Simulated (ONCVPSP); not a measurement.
# Pseudopotential generation for I: ONCV, PBE

Aim: build the potential from the settings below, then test how well it stands in for the atom: other configurations, scattering, ghost states and the plane-wave cutoff that it needs.

The numbers are computed with ONCVPSP 4.0.1 (PBE, scalar-relativistic, spin-unpolarised reference atom).

### Step 1. Starting point

Typed settings, in words:

```json
{
 "element": "iodine (I, Z = 53)",
 "type": "optimised norm-conserving Vanderbilt (ONCV)",
 "frozen core": "[Ar] 3d10",
 "valence charge": "25",
 "reference configuration": "4s2 4p6 4d10 5s2 5p5",
 "partial waves": "4s+5s: rc 1.00 bohr, ncon 4, nbas 8, qcut 10.9 1/bohr, 2 projectors; 4p+5p: rc 1.50 bohr, ncon 3, nbas 7, qcut 9.9 1/bohr, 3 projectors, debl 3.8 Ha; 4d: rc 1.50 bohr, ncon 4, nbas 8, qcut 8.2 1/bohr, 2 projectors, debl 2.3 Ha",
 "local potential": "polynomial inside 0.70 bohr (lpopt 5, dvloc0 0 Ha)",
 "core correction": "Teter function, fcfact 2.5, rcfact 1.15"
}
```

The outer shells as boxes (Hund's rule for the drawing; the calculation is spin-unpolarised):

```
[Ar] core
3d [↑↓][↑↓][↑↓][↑↓][↑↓]
4s [↑↓]
4p [↑↓][↑↓][↑↓]
4d [↑↓][↑↓][↑↓][↑↓][↑↓]
5s [↑↓]
5p [↑↓][↑↓][↑ ]
```

An earlier all-electron run gives the scale for the radii.

All-electron outer shells of the reference configuration (PBE, scalar-relativistic, ld1.x):

```json
{"shell": "3p", "level (eV)": "-859.35", "outermost node (bohr)": "0.13", "outermost maximum (bohr)": "0.28"}
{"shell": "3d", "level (eV)": "-605.97", "outermost node (bohr)": "–", "outermost maximum (bohr)": "0.23"}
{"shell": "4s", "level (eV)": "-180.60", "outermost node (bohr)": "0.37", "outermost maximum (bohr)": "0.68"}
{"shell": "4p", "level (eV)": "-127.57", "outermost node (bohr)": "0.37", "outermost maximum (bohr)": "0.72"}
{"shell": "4d", "level (eV)": "-50.28", "outermost node (bohr)": "0.35", "outermost maximum (bohr)": "0.78"}
{"shell": "5s", "level (eV)": "-17.41", "outermost node (bohr)": "0.88", "outermost maximum (bohr)": "1.70"}
{"shell": "5p", "level (eV)": "-7.09", "outermost node (bohr)": "0.96", "outermost maximum (bohr)": "2.02"}
```

### Step 2. Generation

File I.dat:

```
# ATOM AND REFERENCE CONFIGURATION
# atsym  z   nc   nv     iexc    psfile
  I 53.00    6    5        4      upf
#
#   n    l    f
    1    0    2.00
    2    0    2.00
    2    1    6.00
    3    0    2.00
    3    1    6.00
    3    2   10.00
    4    0    2.00
    4    1    6.00
    4    2   10.00
    5    0    2.00
    5    1    5.00
#
# PSEUDOPOTENTIAL AND OPTIMIZATION
# lmax
    2
#
#   l,   rc,      ep,       ncon, nbas, qcut
    0    1.00    0.00    4    8   10.90
    1    1.50    0.00    3    7    9.90
    2    1.50    0.00    4    8    8.20
#
# LOCAL POTENTIAL
# lloc, lpopt,  rc(5),   dvloc0
    4    5    0.70    0.00
#
# VANDERBILT-KLEINMAN-BYLANDER PROJECTORs
# l, nproj, debl
    0    2    4.00
    1    3    3.80
    2    2    2.30
#
# MODEL CORE CHARGE
# icmod, fcfact, rcfact
    3    2.50    1.15
#
# LOG DERIVATIVE ANALYSIS
# epsh1, epsh2, depsh
   -8.00    5.00    0.04
#
# OUTPUT GRID
# rlmax, drl
    6.00    0.01
#
# TEST CONFIGURATIONS
# ncnf
    4
# nvcnf
#   n    l    f
    5
    4    0    2.00
    4    1    6.00
    4    2   10.00
    5    0    2.00
    5    1    4.00
#
    5
    4    0    2.00
    4    1    6.00
    4    2   10.00
    5    0    2.00
    5    1    3.00
#
    5
    4    0    2.00
    4    1    6.00
    4    2   10.00
    5    0    2.00
    5    1    2.00
#
    5
    4    0    2.00
    4    1    6.00
    4    2   10.00
    5    0    2.00
    5    1    1.00
#
```

Started as:

```sh
$ oncvpsp.x < I.dat > I.out
```

The output, I.out (without the consistency checks and plot data):

```text
ONCVPSP  (Optimized Norm-Conservinng Vanderbilt PSeudopotential)
scalar-relativistic version 4.0.1

#   n    l    f        energy (Ha)
    1    0    2.00    -1.2121791E+03
    2    0    2.00    -1.8728461E+02
    2    1    6.00    -1.6808982E+02
    3    0    2.00    -3.7799889E+01
    3    1    6.00    -3.1580509E+01
    3    2   10.00    -2.2268858E+01
    4    0    2.00    -6.6367360E+00
    4    1    6.00    -4.6880850E+00
    4    2   10.00    -1.8477097E+00
    5    0    2.00    -6.3971309E-01
    5    1    5.00    -2.6040395E-01

Reference configufation results
  iterations    24
  all-electron total energy (Ha)   -7.11639687D+03

Begin loop to  construct optimized pseudo wave functions
and semi-local pseudopoentials for all angular momenta

Calculating optimized projector #   1

 for l=   0

    Fraction of norm inside rc  0.859212
    Optimizing pswf for qcut=  10.89 a_B^-1,  ecut=  59.27 Ha
    Residual kinetic energy error=  1.34D-04 Ha

    Energy error per electron        Cutoff
         Ha          eV             Ha
         0.01000     0.27211       43.30
         0.00100     0.02721       51.94
         0.00010     0.00272       65.03
         0.00001     0.00027      173.17

Calculating optimized projector #   2

 for l=   0

    Fraction of norm inside rc  0.059454
    Optimizing pswf for qcut=  10.89 a_B^-1,  ecut=  59.27 Ha
    Residual kinetic energy error=  8.18D-05 Ha

    Energy error per electron        Cutoff
         Ha          eV             Ha
         0.01000     0.27211       39.21
         0.00100     0.02721       49.93
         0.00010     0.00272       58.69
         0.00001     0.00027      118.57

   Wellstate for l =  1  n =  7
     eigenvalue =   3.5396
     asymptotic potential =   4.0396
     half-point radius =  3.1708

Calculating optimized projector #   1

 for l=   1

    Fraction of norm inside rc  0.983691
    Optimizing pswf for qcut=   9.89 a_B^-1,  ecut=  48.88 Ha
    Residual kinetic energy error=  1.53D-08 Ha

    Energy error per electron        Cutoff
         Ha          eV             Ha
         0.01000     0.27211       24.49
         0.00100     0.02721       30.42
         0.00010     0.00272       35.63
         0.00001     0.00027       39.96

Calculating optimized projector #   2

 for l=   1

    Fraction of norm inside rc  0.114770
    Optimizing pswf for qcut=   9.89 a_B^-1,  ecut=  48.88 Ha
    Residual kinetic energy error=  2.80D-08 Ha

    Energy error per electron        Cutoff
         Ha          eV             Ha
         0.01000     0.27211       19.80
         0.00100     0.02721       26.17
         0.00010     0.00272       31.61
         0.00001     0.00027       36.09

Calculating optimized projector #   3

 for l=   1

    Fraction of norm inside rc  0.096697
    Optimizing pswf for qcut=   9.89 a_B^-1,  ecut=  48.88 Ha
    Residual kinetic energy error=  4.88D-07 Ha

    Energy error per electron        Cutoff
         Ha          eV             Ha
         0.01000     0.27211       21.86
         0.00100     0.02721       27.68
         0.00010     0.00272       32.30
         0.00001     0.00027       35.97

   Wellstate for l =  2  n =  5
     eigenvalue =   0.4523
     asymptotic potential =   0.9523
     half-point radius =  3.4074

Calculating optimized projector #   1

 for l=   2

    Fraction of norm inside rc  0.929901
    Optimizing pswf for qcut=   8.19 a_B^-1,  ecut=  33.57 Ha
    Residual kinetic energy error=  1.17D-03 Ha

    Energy error per electron        Cutoff
         Ha          eV             Ha
         0.01000     0.27211       28.61
         0.00100     0.02721       35.07
         0.00010     0.00272       98.45
         0.00001     0.00027      121.88

Calculating optimized projector #   2

 for l=   2

    Fraction of norm inside rc  0.070737
    Optimizing pswf for qcut=   8.19 a_B^-1,  ecut=  33.57 Ha
    Residual kinetic energy error=  6.67D-04 Ha

    Energy error per electron        Cutoff
         Ha          eV             Ha
         0.01000     0.27211       26.26
         0.00100     0.02721       32.62
         0.00010     0.00272       52.52
         0.00001     0.00027      116.85

Construct Vanderbilt / Kleinmman-Bylander projectors

B matrix Hermiticity error, ll=   0
   1   2    1.6215E-03

  Orthonormal projector coefficients  3.5714E+01  4.2916E+00

B matrix Hermiticity error, ll=   1
   1   2    7.9952E-04
   1   3    1.3420E-03
   2   3   -2.6660E-04

  Orthonormal projector coefficients  2.2671E+01  3.9926E+00  2.1997E-01

B matrix Hermiticity error, ll=   2
   1   2    3.5213E-04

  Orthonormal projector coefficients  1.7355E+01 -3.6568E+00

Model core correction analysis
  based on d2Exc/dn_idn_j

d2excae - all-electron derivatives

   -3.723195D-02   -3.432348D-02   -2.767557D-02   -3.248256D-03
   -1.914531D-03
   -3.432358D-02   -3.269597D-02   -2.760402D-02   -3.672836D-03
   -1.972173D-03
   -2.767572D-02   -2.760410D-02   -2.607376D-02   -6.343777D-03
   -3.166504D-03
   -3.248217D-03   -3.672740D-03   -6.343568D-03   -2.411258D-02
   -1.946481D-02
   -1.914546D-03   -1.972163D-03   -3.166443D-03   -1.946472D-02
   -2.014097D-02

d2excps - pseudofunction derivatives with no core correction

   -4.252520D-02   -3.931045D-02   -2.862909D-02   -4.096737D-03
   -2.433127D-03
   -3.931056D-02   -3.741383D-02   -2.799064D-02   -4.720294D-03
   -2.625013D-03
   -2.862932D-02   -2.799070D-02   -2.821558D-02   -6.387761D-03
   -3.102208D-03
   -4.096757D-03   -4.720279D-03   -6.387560D-03   -2.411145D-02
   -1.949835D-02
   -2.433171D-03   -2.625049D-03   -3.102145D-03   -1.949825D-02
   -2.017785D-02

rms 2nd derivative error    2.114351E-03

rmatch, rhocmatch    0.4957   55.7757

Teter function model core charge with specified parameters

d2excps - pseudofunction derivatives with core correction

   -4.035678D-02   -3.694182D-02   -2.800983D-02   -3.776655D-03
   -2.191706D-03
   -3.694203D-02   -3.459152D-02   -2.742851D-02   -4.349201D-03
   -2.321869D-03
   -2.801005D-02   -2.742854D-02   -2.802433D-02   -6.297995D-03
   -3.047874D-03
   -3.776666D-03   -4.349154D-03   -6.297793D-03   -2.406406D-02
   -1.946008D-02
   -2.191741D-03   -2.321877D-03   -3.047810D-03   -1.945998D-02
   -2.014485D-02

rms 2nd derivative error    1.150061E-03

Pseudoatom total energy -294.293231

Diagnostic tests using Vanderbilt-Kleinman-Bylander pseudopotentials
  1 or more projectors used as specified by nproj input data

   l    rcore       rmatch      e in        delta e   norm test  slope test

   0   1.0041228   1.0346101  -6.6367360  -0.0000484   1.0003119   1.0003282
   0   1.0041228   1.0346101  -0.6397131   0.0000430   1.0001474   1.0001529

   1   1.5081673   1.5539585  -4.6880850   0.0000079   1.0003183   1.0002959
   1   1.5081673   1.5539585  -0.2604040   0.0000119   1.0000608   1.0000323
   1   1.5081673   1.5539585   3.5395961   0.0000673   1.0004255   1.0004255

   2   1.5081673   1.5539585  -1.8477097  -0.0000092   1.0002161   1.0002301
   2   1.5081673   1.5539585   0.4522903   0.0000289   1.0003158   1.0003158

 Testing for bound ghosts
   n   l    E NL Schr. Eq   E Basis Diag.   E Cutoff

   1   0       -6.636784       -6.636778    261.32
   2   0       -0.639670       -0.461087    261.32

   2   1       -4.688077       -4.688072    134.48
   3   1       -0.260392       -0.223530    134.48

   3   2       -1.847719       -1.847704    152.27

 Testing for highly-localized positive-energy ghosts
       l    <radius>/rc     E Basis Diag.   E Cutoff

       0        0.232195        2.891787    261.32  WARNING - GHOST(+)

Test configuration 0

   n   l     f        eae           eps        diff
   1   0  2.0000-1212.17912322
   2   0  2.0000 -187.28460533
   2   1  6.0000 -168.08982013
   3   0  2.0000  -37.79988861
   3   1  6.0000  -31.58050856
   3   2 10.0000  -22.26885795
   4   0  2.0000   -6.63673599   -6.63678438   -4.84D-05
   4   1  6.0000   -4.68808496   -4.68807707    7.89D-06
   4   2 10.0000   -1.84770970   -1.84771895   -9.25D-06
   5   0  2.0000   -0.63971309   -0.63967005    4.30D-05
   5   1  5.0000   -0.26040395   -0.26039204    1.19D-05

    Total energies and differences
      AE_ref= -7.11639687D+03  AE_tst= -7.11639687D+03  dif=  0.00D+00
      PS_ref= -2.94293231D+02  PS_tst= -2.94293231D+02  dif= -6.82D-13
      PSP excitation error=  6.82D-13

Test configuration 1

   n   l     f        eae           eps        diff
   1   0  2.0000-1212.53510118
   2   0  2.0000 -187.63889398
   2   1  6.0000 -168.44431142
   3   0  2.0000  -38.15327342
   3   1  6.0000  -31.93391085
   3   2 10.0000  -22.62227744
   4   0  2.0000   -6.98832530   -6.98869610   -3.71D-04
   4   1  6.0000   -5.03946913   -5.03981555   -3.46D-04
   4   2 10.0000   -2.19812760   -2.19807907    4.85D-05
   5   0  2.0000   -0.96468162   -0.96464926    3.24D-05
   5   1  4.0000   -0.56407253   -0.56407311   -5.79D-07

    Total energies and differences
      AE_ref= -7.11639687D+03  AE_tst= -7.11598780D+03  dif=  4.09D-01
      PS_ref= -2.94293231D+02  PS_tst= -2.93884058D+02  dif=  4.09D-01
      PSP excitation error= -1.05D-04

Test configuration 2

   n   l     f        eae           eps        diff
   1   0  2.0000-1212.94163381
   2   0  2.0000 -188.04228087
   2   1  6.0000 -168.84806038
   3   0  2.0000  -38.55495309
   3   1  6.0000  -32.33562081
   3   2 10.0000  -23.02402976
   4   0  2.0000   -7.38650069   -7.38746443   -9.64D-04
   4   1  6.0000   -5.43720523   -5.43820655   -1.00D-03
   4   2 10.0000   -2.59398567   -2.59384397    1.42D-04
   5   0  2.0000   -1.32312434   -1.32314327   -1.89D-05
   5   1  3.0000   -0.89966770   -0.89972208   -5.44D-05

    Total energies and differences
      AE_ref= -7.11639687D+03  AE_tst= -7.11525846D+03  dif=  1.14D+00
      PS_ref= -2.94293231D+02  PS_tst= -2.93154488D+02  dif=  1.14D+00
      PSP excitation error= -3.29D-04

Test configuration 3

   n   l     f        eae           eps        diff
   1   0  2.0000-1213.39139915
   2   0  2.0000 -188.48727061
   2   1  6.0000 -169.29358926
   3   0  2.0000  -38.99731861
   3   1  6.0000  -32.77803069
   3   2 10.0000  -23.46651357
   4   0  2.0000   -7.82340321   -7.82527943   -1.88D-03
   4   1  6.0000   -5.87338758   -5.87539849   -2.01D-03
   4   2 10.0000   -3.02725608   -3.02700240    2.54D-04
   5   0  2.0000   -1.70752607   -1.70766984   -1.44D-04
   5   1  2.0000   -1.26029889   -1.26048195   -1.83D-04

    Total energies and differences
      AE_ref= -7.11639687D+03  AE_tst= -7.11418064D+03  dif=  2.22D+00
      PS_ref= -2.94293231D+02  PS_tst= -2.92076265D+02  dif=  2.22D+00
      PSP excitation error= -7.38D-04

Test configuration 4

   n   l     f        eae           eps        diff
   1   0  2.0000-1213.87993276
   2   0  2.0000 -188.96924872
   2   1  6.0000 -169.77629887
   3   0  2.0000  -39.47566482
   3   1  6.0000  -33.25643652
   3   2 10.0000  -23.94502922
   4   0  2.0000   -8.29412829   -8.29729056   -3.16D-03
   4   1  6.0000   -6.34306188   -6.34649492   -3.43D-03
   4   2 10.0000   -3.49286464   -3.49250789    3.57D-04
   5   0  2.0000   -2.11297459   -2.11336145   -3.87D-04
   5   1  1.0000   -1.64135729   -1.64178883   -4.32D-04

    Total energies and differences
      AE_ref= -7.11639687D+03  AE_tst= -7.11273177D+03  dif=  3.67D+00
      PS_ref= -2.94293231D+02  PS_tst= -2.90626690D+02  dif=  3.67D+00
      PSP excitation error= -1.44D-03
```

Run time: 4.5 s. Hardware: 1 thread, shared host.

Partial waves on a coarse radial grid (AE all-electron, PS pseudo):

```
r (bohr)    4d AE   4d PS    4s AE   4s PS
   0.075  -0.2427  0.0037   0.5096  0.0429
   0.150  -0.5820  0.0281  -0.1916  0.1206
   0.225  -0.5683  0.0899  -0.7680  0.2564
   0.300  -0.2767  0.1973  -0.5604  0.4529
   0.375   0.1148  0.3482   0.0292  0.6903
   0.450   0.4851  0.5299   0.6262  0.9324
   0.525   0.7778  0.7219   1.0593  1.1391
   0.600   0.9794  0.9016   1.2987  1.2789
   0.675   1.0953  1.0485   1.3726  1.3346
   0.750   1.1421  1.1485   1.3319  1.3078
   0.825   1.1374  1.1948   1.2222  1.2136
   0.900   1.0972  1.1875   1.0789  1.0774
   0.975   1.0343  1.1333   0.9259  0.9256
   1.050   0.9585  1.0445   0.7781  0.7778
   1.125   0.8768  0.9374   0.6433  0.6431
   1.200   0.7942  0.8277   0.5253  0.5251
   1.275   0.7137  0.7272   0.4245  0.4244
   1.350   0.6374  0.6406   0.3403  0.3402
   1.425   0.5666  0.5667   0.2711  0.2710
   1.500   0.5016  0.5015   0.2147  0.2146
   1.575   0.4427  0.4426   0.1693  0.1692
   1.650   0.3896  0.3895   0.1330  0.1329
   1.725   0.3422  0.3421   0.1041  0.1041
   1.800   0.2999  0.2999   0.0813  0.0813
   1.875   0.2625  0.2624   0.0633  0.0633
   1.950   0.2294  0.2293   0.0492  0.0492
```

Densities times 4π (e/bohr³); a dash where the program caps the true core:

```csv
r (bohr),pseudo valence,true core,model core
0.075,2.512,–,132
0.225,17.42,–,84.56
0.375,40.57,279.2,33.27
0.525,56.03,36.56,7.18
0.675,53.05,3.835,0.6191
0.825,37.59,0.3832,0.003026
0.975,21.44,0.03809,0.00267
1.125,10.74,0.003882,1.399e-05
1.275,5.495,0.000409,0.0001205
1.425,3.286,4.393e-05,2.695e-07
1.575,2.255,4.852e-06,1.193e-05
1.725,1.675,5.545e-07,0
1.875,1.294,1e-07,0
```

### Step 3. The configuration tests of the same run

Excitation and ionisation energies from 4s2 4p6 4d10 5s2 5p5, with the error of the potential.

| valence configuration | charge | ΔE all-electron (eV) | error AE − PS (meV) |
| --- | --- | --- | --- |
| 4s2 4p6 4d10 5s2 5p4 | +1 | 11.131 | -2.9 |
| 4s2 4p6 4d10 5s2 5p3 | +2 | 30.978 | -9.0 |
| 4s2 4p6 4d10 5s2 5p2 | +3 | 60.307 | -20 |
| 4s2 4p6 4d10 5s2 5p1 | +4 | 99.732 | -39 |

### Step 4. Logarithmic derivatives

Taken from the files of the generation run. The phase is arctan(r·R′/R) of the radial function R, unwrapped, with energies in Ha. A pole is an energy at which the radial function vanishes at the test radius. The pseudo phase is shifted by a multiple of π to meet the all-electron one at the reference energy. Levels narrower than the energy grid can be missing from the poles. The last column is the largest difference on the grid between −0.5 and +0.5 Ha.

| channel | radius (bohr) | reference (Ha) | poles AE | poles PS | window around the reference with phases within 0.05 rad (Ha) | largest difference near zero (rad) |
| --- | --- | --- | --- | --- | --- | --- |
| s | 1.02 | -0.64 | -3.96 | -3.96, 2.90 | below 2.8 | 0.000 |
| p | 1.53 | -0.26 | -4.47 | -4.47 | the whole range | 0.000 |
| d | 1.53 | -1.85 | -1.35 | -1.35 | the whole range | 0.000 |

Phases (rad) along the scan:

```csv
E (Ha),p AE,p PS,s AE,s PS
-7.96,1.330,1.331,-0.825,-0.825
-7.24,1.304,1.304,-1.131,-1.131
-6.52,1.260,1.260,-1.305,-1.305
-5.80,1.163,1.163,-1.414,-1.414
-5.08,0.373,0.373,-1.488,-1.488
-4.36,-1.622,-1.622,-1.544,-1.544
-3.64,-1.781,-1.781,-1.589,-1.590
-2.92,-1.869,-1.869,-1.628,-1.628
-2.20,-1.963,-1.963,-1.663,-1.663
-1.48,-2.101,-2.101,-1.695,-1.695
-0.76,-2.357,-2.357,-1.728,-1.728
-0.04,-2.904,-2.904,-1.762,-1.762
0.68,-3.693,-3.692,-1.799,-1.799
1.40,-4.163,-4.163,-1.841,-1.842
2.12,-4.381,-4.381,-1.891,-1.894
2.84,-4.500,-4.500,-1.954,-2.088
3.56,-4.574,-4.574,-2.035,-5.163
4.28,-4.627,-4.627,-2.146,-5.275
5.00,-4.668,-4.668,-2.308,-5.432
```

### Step 5. Convergence and ghost test

From the same output: the cutoffs (Ha) at which the residual kinetic energy of the hardest occupied pseudo-wave falls to 1 and 0.1 mHa per electron are 52 Ha and 98 Ha.

The program's own ghost test: no bound ghost flagged; GHOST(+) flagged for s at 78.7 eV.

Cutoff (Ha) at which the first wave of each channel reaches a given error (Ha per electron):

```csv
error,s,p,d
1.0e-02,43.3,24.5,28.6
3.2e-03,47.9,27.6,31.1
1.0e-03,51.9,30.4,35.1
3.2e-04,55.9,33.1,66.4
1.0e-04,65.0,35.6,98.4
3.2e-05,144.6,37.8,107.3
1.0e-05,173.2,40.0,121.9
```

### Step 6. What came out

| quantity | value |
| --- | --- |
| cutoffs for 1 and 0.1 mHa per electron, occupied waves | 52 Ha and 98 Ha |
| bound ghosts | none found |
| GHOST(+) flags | s at 79 eV |
| largest test error (AE − PS) | -39 meV, for 4s2 4p6 4d10 5s2 5p1 |
| largest phase difference near zero energy, channels read | 0.000 rad |
| rms error of d²Exc/dn², without and with the model core | 2.11 and 1.15 mHa |

**Reading.** By total energies transferability is fair: the largest error is 39 meV on 99.7 eV, for 4s2 4p6 4d10 5s2 5p1. That test lies far up in energy; among those under 40 eV, nearer to bonding, the largest error is 9.0 meV. By its cutoff, 52 Ha for the looser tolerance, it is hard. It is free of bound ghosts as far as tested. Near zero energy the phases of the channels with partial waves agree within 0.001 rad. The program also flags highly localised states, GHOST(+) (s). All of this concerns the isolated atom, not yet a solid.
